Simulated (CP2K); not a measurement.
# AM1 run of SiH4O3 (SMILES O[SiH](O)O)

What is the energy difference between two shapes of SiH4O3 at AM1? 

Program for the calculation: CP2K 2026.2.

2 further runs of the same task are left out: 1 that didn't finish, 1 set aside as unsound or not needed.

### 1 The system as given

SiH4O3 has 8 atoms, charge 0, and is taken as a singlet. As SMILES, `O[SiH](O)O`. The shape is that of a PBE0-D4/def2-TZVP optimisation. This is one conformer, not always the lowest.

Bond lengths: O1–Si2 1.630 Å, Si2–O3 1.641 Å, Si2–O4 1.633 Å, O1–H5 0.959 Å, Si2–H6 1.476 Å, O3–H7 0.958 Å, O4–H8 0.958 Å. Angles: O1–Si2–O3 114.4°, O1–Si2–O4 109.0°, O3–Si2–O4 105.0°, O1–Si2–H6 104.5°, O3–Si2–H6 110.6°, O4–Si2–H6 113.5°, Si2–O1–H5 117.6°, Si2–O3–H7 117.9°, Si2–O4–H8 116.6°.

### 2 The energy at AM1

The input, molecule.xyz:

```xyz
8

O      0.057900     1.618800    -0.225000
Si    -0.171600     0.082600     0.269200
O      1.169300    -0.861100     0.196500
O     -1.250800    -0.639700    -0.721300
H      0.176800     1.769800    -1.164500
H     -0.642800     0.209400     1.662000
H      1.894900    -0.655000     0.786800
H     -1.141700    -1.581700    -0.859700
```

The input, gas.inp:

```
&GLOBAL
    PROJECT_NAME gas
    RUN_TYPE ENERGY
    PRINT_LEVEL MEDIUM
&END GLOBAL

&FORCE_EVAL
    METHOD QS
    &DFT
        &QS
            METHOD AM1
            EPS_DEFAULT 1.0E-10
            &SE
                &COULOMB
                    CUTOFF [angstrom] 50
                    RC_RANGE [angstrom] 0
                &END COULOMB
                &EXCHANGE
                    CUTOFF [angstrom] 50
                    RC_RANGE [angstrom] 0
                &END EXCHANGE
            &END SE
        &END QS
        ! isolated system
        &POISSON
            PERIODIC NONE
            POISSON_SOLVER ANALYTIC
        &END POISSON
        &SCF
            SCF_GUESS ATOMIC
            EPS_SCF 1.0E-07
            MAX_SCF 100
            ADDED_MOS 8
            &DIAGONALIZATION
                ALGORITHM STANDARD
            &END DIAGONALIZATION
            &MIXING
                METHOD DIRECT_P_MIXING
                ALPHA 0.4
            &END MIXING
        &END SCF
        &PRINT
            &MOMENTS
                PERIODIC F
                REFERENCE COM
                MAX_MOMENT 1
            &END MOMENTS
            &MO ON
                ENERGIES T
                OCCUPATION_NUMBERS T
                NDIGITS 6
                &EACH
                    QS_SCF 0
                &END EACH
                ADD_LAST NUMERIC
            &END MO
            &HIRSHFELD OFF
            &END HIRSHFELD
        &END PRINT
    &END DFT
    ! structure
    &SUBSYS
        ! box in angstrom
        &CELL
            ABC 15.1 15.4 14.8
            PERIODIC NONE
        &END CELL
        &TOPOLOGY
            COORD_FILE_NAME molecule.xyz
            COORD_FILE_FORMAT XYZ
            &CENTER_COORDINATES
            &END CENTER_COORDINATES
        &END TOPOLOGY
    &END SUBSYS
&END FORCE_EVAL
```

On the command line:

```console
$ OMP_NUM_THREADS=1 cp2k.psmp -i gas.inp > gas.out 2>&1
```

The program printed:

```text
CP2K| version string:                                       CP2K version 2026.2
[...]
 GLOBAL| Method name                                                        CP2K
[...]
 GLOBAL| Run type                                                         ENERGY
[...]
 *** WARNING in qs_environment.F:2210 :: More added MOs requested than     ***
 *** available. The full set of unoccupied MOs will be used. Use           ***
 *** 'ADDED_MOS -1' to always use all available MOs and to get rid of this ***
[...]
                             - Atoms:                                          8
[...]
                             - Spherical basis functions:                     20
[...]
 Number of electrons:                                                         26
[...]
     1 P_Mix/Diag. 0.40E+00    0.0     0.80006169       -35.0109823576 -3.50E+01
[...]
    18 DIIS/Diag.  0.56E-07    0.0     0.00000007       -40.5379619205 -7.11E-14
  *** SCF run converged in    18 steps ***
  Core-core repulsion energy [eV]:                           1662.38779349002266
  Core Hamiltonian energy [eV]:                             -1873.91510699245828
  Two-electron integral energy [eV]:                        -1783.13345815650086
  Electronic energy [eV]:                                   -2765.48183607070860
  Total energy [eV]:                                        -1103.09404258068616
  Atomic reference energy [eV]:                              1094.37183784569538
  Heat of formation [kcal/mol]:                              -201.13883542706225
[...]
 SE_DIPOLE| Moment [Debye]         -1.31559029       0.88819954      -0.01074519
 SE_DIPOLE| Derivative [a.u.]       0.00000000       0.00000000       0.00000000
 ENERGY| Total FORCE_EVAL ( QS ) energy [hartree]            -40.537961920481571
[...]
```

It took 0.42 s on 1 thread of Arm Neoverse N1, shared host; peak memory 0.14 GiB.

### 3 The distorted shape at the same level

The input, molecule.xyz:

```xyz
8

O     -0.038868     1.509253    -0.201554
Si    -0.102018     0.057246     0.205834
O      1.101739    -0.828447     0.327650
O     -1.322395    -0.799466    -0.643209
H      0.195167     1.717325    -1.139283
H     -0.692769     0.176708     1.626156
H      1.928866    -0.626020     0.819238
H     -1.106572    -1.582783    -0.955909
```

The input, job.inp:

```
&force_eval
   method Quickstep
   &dft
      &qs
         method AM1
         eps_default 1.0E-10
         &se
            &coulomb
               cutoff [angstrom] 50
               rc_range [angstrom] 0
            &end coulomb
            &exchange
               cutoff [angstrom] 50
               rc_range [angstrom] 0
            &end exchange
         &end se
      &end qs
      &poisson
         periodic NONE
         poisson_solver ANALYTIC
      &end poisson
      &scf
         scf_guess ATOMIC
         eps_scf 1.0E-07
         max_scf 100
         added_mos 8
         &diagonalization
            algorithm STANDARD
         &end diagonalization
         &mixing
            method DIRECT_P_MIXING
            alpha 0.4
         &end mixing
      &end scf
      &print
         &moments
            periodic F
            reference COM
            max_moment 1
         &end moments
         &mo ON
            energies T
            occupation_numbers T
            ndigits 6
            &each
               qs_scf 0
            &end each
            add_last NUMERIC
         &end mo
         &hirshfeld OFF
         &end hirshfeld
      &end print
   &end dft
   &subsys
      &cell
         abc 15.3 15.3 14.8
         periodic NONE
      &end cell
      &topology
         coord_file_name molecule.xyz
         coord_file_format XYZ
         &center_coordinates
         &end center_coordinates
      &end topology
   &end subsys
&end force_eval

&global
   project_name job
   run_type ENERGY
   print_level MEDIUM
&end global
```

On the command line:

```console
$ OMP_NUM_THREADS=1 cp2k.psmp -i job.inp > job.out 2>&1
```

The program printed:

```text
CP2K| version string:                                       CP2K version 2026.2
[...]
 GLOBAL| Method name                                                        CP2K
[...]
 GLOBAL| Run type                                                         ENERGY
[...]
 *** WARNING in qs_environment.F:2210 :: More added MOs requested than     ***
 *** available. The full set of unoccupied MOs will be used. Use           ***
 *** 'ADDED_MOS -1' to always use all available MOs and to get rid of this ***
[...]
                             - Atoms:                                          8
[...]
                             - Spherical basis functions:                     20
[...]
 Number of electrons:                                                         26
[...]
     1 P_Mix/Diag. 0.40E+00    0.0     0.76305506       -34.8456916491 -3.48E+01
[...]
    18 DIIS/Diag.  0.66E-07    0.0     0.00000009       -40.4578927581 -1.21E-13
  *** SCF run converged in    18 steps ***
  Core-core repulsion energy [eV]:                           1686.94808175448861
  Core Hamiltonian energy [eV]:                             -1877.43067412846653
  Two-electron integral energy [eV]:                        -1820.86531498660997
  Electronic energy [eV]:                                   -2787.86333162177152
  Total energy [eV]:                                        -1100.91524986728268
  Atomic reference energy [eV]:                              1094.37183784569538
  Heat of formation [kcal/mol]:                              -150.89467786299741
[...]
 SE_DIPOLE| Moment [Debye]         -3.53012735      -0.00769455       1.38146891
 SE_DIPOLE| Derivative [a.u.]       0.00000000       0.00000000       0.00000000
 ENERGY| Total FORCE_EVAL ( QS ) energy [hartree]            -40.457892758071871
[...]
```

It took 0.4 s on 1 thread of Arm Neoverse N1, shared host; peak memory 0.14 GiB.

### 4 What came out

At AM1:

| quantity | value |
| --- | --- |
| first shape: total energy | -40.53796 Eh |
| first shape: dipole moment | 1.59 D |
| first shape: HOMO energy | -11.09 eV |
| first shape: LUMO energy | 1.69 eV |
| first shape: HOMO–LUMO gap | 12.78 eV |
| first shape: heat of formation | -201.1 kcal/mol |
| distorted shape: total energy | -40.45789 Eh |
| distorted shape: dipole moment | 3.79 D |
| distorted shape: HOMO energy | -10.27 eV |
| distorted shape: LUMO energy | 1.67 eV |
| distorted shape: HOMO–LUMO gap | 11.94 eV |
| distorted shape: heat of formation | -150.9 kcal/mol |
| energy change with the atoms displaced | 2.179 eV |

What this shows: With the atoms displaced the energy rises by 2.18 eV (210 kJ/mol). The first shape isn't relaxed at this level, so the change isn't measured from a minimum.
